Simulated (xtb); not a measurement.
# GFN2-xTB run of C2H7F2NSi (SMILES CN(C)[SiH](F)F)

What is the solvation energy at fixed shape (ALPB, hexane) of C2H7F2NSi at GFN2-xTB? 

Program for the calculation: xtb 6.7.1 later snapshot.

2 further runs of the same task are left out: 2 set aside as unsound or not needed.

## 1. Starting point

The species is C2H7F2NSi (13 atoms), meant as a singlet with charge 0. As SMILES, `CN(C)[SiH](F)F`. The shape was relaxed beforehand at GFN2-xTB. This is one conformer, not always the lowest.

Bond lengths: C1–N2 1.447 Å, N2–C3 1.447 Å, N2–Si4 1.703 Å, Si4–F5 1.597 Å, Si4–F6 1.597 Å, C1–H7 1.096 Å, C1–H8 1.092 Å, C1–H9 1.086 Å, C3–H10 1.096 Å, C3–H11 1.092 Å, C3–H12 1.086 Å, Si4–H13 1.446 Å. Some angles: C1–N2–C3 112.5°, C1–N2–Si4 121.8°, C3–N2–Si4 121.9°, N2–Si4–F5 107.0°, N2–Si4–F6 106.9°, F5–Si4–F6 105.6°, N2–C1–H7 111.6°, N2–C1–H8 109.4°, N2–C1–H9 109.8°, N2–C3–H10 111.6°.

## 2. The charge distribution at GFN2-xTB

Contents of input.xyz:

```xyz
13

C     -0.64938900    -0.98222400    -0.89627800
N     -0.09704100    -0.09738000     0.10632700
C      0.96877500    -0.71605200     0.86421900
Si    -0.25765700     1.59436400    -0.00249400
F     -0.06789800     2.17628700     1.47256200
F     -1.77779000     1.89282200    -0.38880000
H      0.10138900    -1.26251600    -1.64331200
H     -1.01316300    -1.89339200    -0.41584500
H     -1.48027700    -0.49539800    -1.39874100
H      1.81824200    -0.97854500     0.22403600
H      0.59723500    -1.62952100     1.33427300
H      1.31018200    -0.03669400     1.63999900
H      0.56769200     2.39355000    -0.88114400
```

Launch:

```console
$ xtb input.xyz --esp --gfn 2 --parallel 1 > run.log
```

Output:

```text
* xtb version 6.7.1
[...]
          :  # basis functions                  37          :
[...]
          :  # electrons                        38          :
[...]
          :  Hamiltonian                  GFN2-xTB          :
[...]
          :  net charge                          0          :
          :  unpaired electrons                  0          :
[...]
   *** convergence criteria satisfied after 11 iterations ***
[...]
         ::                     SUMMARY                     ::
         :::::::::::::::::::::::::::::::::::::::::::::::::::::
         :: total energy             -22.122111443685 Eh    ::
         :: gradient norm              0.000378584953 Eh/a0 ::
         :: HOMO-LUMO gap              5.844435547550 eV    ::
         ::.................................................::
         :: SCC energy               -22.300804199494 Eh    ::
         :: -> isotropic ES            0.045999185321 Eh    ::
         :: -> anisotropic ES          0.001728751373 Eh    ::
         :: -> anisotropic XC          0.002733810751 Eh    ::
         :: -> dispersion             -0.007788025378 Eh    ::
         :: repulsion energy           0.178692755809 Eh    ::
         :: add. restraining           0.000000000000 Eh    ::
         :: total charge              -0.000000000000 e     ::
         :::::::::::::::::::::::::::::::::::::::::::::::::::::
[...]
        19        2.0000           -0.3769238             -10.2566 (HOMO)
        20                         -0.1621448              -4.4122 (LUMO)
[...]
     #   Z          covCN         q      C6AA      α(0)
     1   6          3.741    -0.040    21.358     6.594
     2   7          2.636    -0.216    25.727     7.533
     3   6          3.741    -0.040    21.358     6.594
     4  14          3.243     0.627   126.627    23.311
     5   9          0.705    -0.268    11.972     4.086
     6   9          0.705    -0.268    11.970     4.085
     7   1          0.924     0.028     2.619     2.531
     8   1          0.924     0.046     2.366     2.405
     9   1          0.925     0.049     2.339     2.391
    10   1          0.924     0.028     2.619     2.531
    11   1          0.924     0.046     2.366     2.405
    12   1          0.925     0.049     2.339     2.391
    13   1          0.922    -0.041     3.878     3.080
[...]
molecular dipole:
                 x           y           z       tot (Debye)
 q only:        0.649      -0.664      -0.497
   full:        0.786      -0.858      -0.593       3.320
molecular quadrupole (traceless):
[...]
          | TOTAL ENERGY              -22.122111443685 Eh   |
          | GRADIENT NORM               0.000378584953 Eh/α |
          | HOMO-LUMO GAP               5.844435547550 eV   |
           -------------------------------------------------
[...]
```

Standard error:

```text
normal termination of xtb
```

Run time: 1.3 s. Hardware: 1 thread of Arm Neoverse N1, shared host.

Atomic charges (e):

| atom | Mulliken |
| --- | --- |
| C1 | -0.040 |
| N2 | -0.216 |
| C3 | -0.040 |
| Si4 | +0.627 |
| F5 | -0.268 |
| F6 | -0.268 |
| H7 | +0.028 |
| H8 | +0.046 |
| H9 | +0.049 |
| H10 | +0.028 |
| H11 | +0.046 |
| H12 | +0.049 |
| H13 | -0.041 |

## 3. The charge distribution at GFN2-xTB (ALPB hexane)

Contents of .CHRG:

```
0
```

Contents of .UHF:

```
0
```

input.xyz, as its differences from that of step 2:

```diff
@@ -1,3 +1,3 @@
 13
-
+start
 C     -0.64938900    -0.98222400    -0.89627800
```

Launch:

```console
$ xtb input.xyz --gfn 2 --alpb hexane --esp > xtb.out 2> xtb.err
```

Output:

```text
* xtb version 6.7.1
[...]
      * Solvation model:               ALPB
        Solvent                        hexane
[...]
        Solvent mass                       8.6180E+01 g/mol
[...]
          :  # basis functions                  37          :
[...]
          :  # electrons                        38          :
[...]
          :  Hamiltonian                  GFN2-xTB          :
[...]
          :  net charge                          0          :
          :  unpaired electrons                  0          :
[...]
   *** convergence criteria satisfied after 12 iterations ***
[...]
         ::                     SUMMARY                     ::
         :::::::::::::::::::::::::::::::::::::::::::::::::::::
         :: total energy             -22.126630640250 Eh    ::
         :: w/o Gsasa/hb/shift       -22.124914668108 Eh    ::
         :: gradient norm              0.007004865037 Eh/a0 ::
         :: HOMO-LUMO gap              5.812558361398 eV    ::
         ::.................................................::
         :: SCC energy               -22.305323396059 Eh    ::
         :: -> isotropic ES            0.049307896787 Eh    ::
         :: -> anisotropic ES          0.001517497879 Eh    ::
         :: -> anisotropic XC          0.002513591236 Eh    ::
         :: -> dispersion             -0.007755993891 Eh    ::
         :: -> Gsolv                  -0.004700077137 Eh    ::
         ::    -> Gelec               -0.002984104995 Eh    ::
         ::    -> Gsasa               -0.006529327962 Eh    ::
         ::    -> Ghb                  0.000000000000 Eh    ::
         ::    -> Gshift               0.004813355820 Eh    ::
[...]
        19        2.0000           -0.3751020             -10.2070 (HOMO)
        20                         -0.1614945              -4.3945 (LUMO)
[...]
     #   Z          covCN         q      C6AA      α(0)
     1   6          3.741    -0.043    21.412     6.602
     2   7          2.636    -0.217    25.731     7.534
     3   6          3.741    -0.042    21.412     6.602
     4  14          3.243     0.639   126.260    23.277
     5   9          0.705    -0.283    12.139     4.114
     6   9          0.705    -0.283    12.137     4.114
     7   1          0.924     0.032     2.557     2.501
     8   1          0.924     0.049     2.327     2.386
     9   1          0.925     0.049     2.331     2.388
    10   1          0.924     0.032     2.558     2.501
    11   1          0.924     0.049     2.327     2.386
    12   1          0.925     0.049     2.332     2.388
    13   1          0.922    -0.032     3.688     3.003
[...]
          | TOTAL ENERGY              -22.126630640250 Eh   |
          | GRADIENT NORM               0.007004865037 Eh/α |
          | HOMO-LUMO GAP               5.812558361398 eV   |
           -------------------------------------------------
[...]
```

Standard error:

```text
normal termination of xtb
```

It took 1.3 s on 1 thread of Arm Neoverse N1, shared host.

Atomic charges (e):

| atom | Mulliken |
| --- | --- |
| C1 | -0.043 |
| N2 | -0.217 |
| C3 | -0.042 |
| Si4 | +0.639 |
| F5 | -0.283 |
| F6 | -0.283 |
| H7 | +0.032 |
| H8 | +0.049 |
| H9 | +0.049 |
| H10 | +0.032 |
| H11 | +0.049 |
| H12 | +0.049 |
| H13 | -0.032 |

## 4. Summary of results

At GFN2-xTB:

| quantity | value |
| --- | --- |
| gas phase: total energy | -22.12211 Eh |
| gas phase: dipole moment | 3.32 D |
| gas phase: HOMO energy | -10.26 eV |
| gas phase: LUMO energy | -4.41 eV |
| gas phase: HOMO–LUMO gap | 5.84 eV |
| gas phase: dispersion energy | -20.45 kJ/mol |
| gas phase: mean polarisability (D4 model) | 69.9 bohr³ |
| ALPB, hexane: total energy | -22.12663 Eh |
| ALPB, hexane: dipole moment | 3.46 D |
| ALPB, hexane: HOMO energy | -10.21 eV |
| ALPB, hexane: LUMO energy | -4.39 eV |
| ALPB, hexane: HOMO–LUMO gap | 5.81 eV |
| ALPB, hexane: dispersion energy | -20.36 kJ/mol |
| ALPB, hexane: solvent term in the energy | -12.3 kJ/mol |
| ALPB, hexane: mean polarisability (D4 model) | 69.8 bohr³ |
| energy change from gas to solvent at fixed shape | -0.123 eV |

In words: The solvent model (ALPB, hexane) lowers the energy by 0.12 eV (−2.8 kcal/mol) at the same shape. Mulliken charges (ALPB, hexane) run from -0.28 on F5 to +0.64 on Si4.
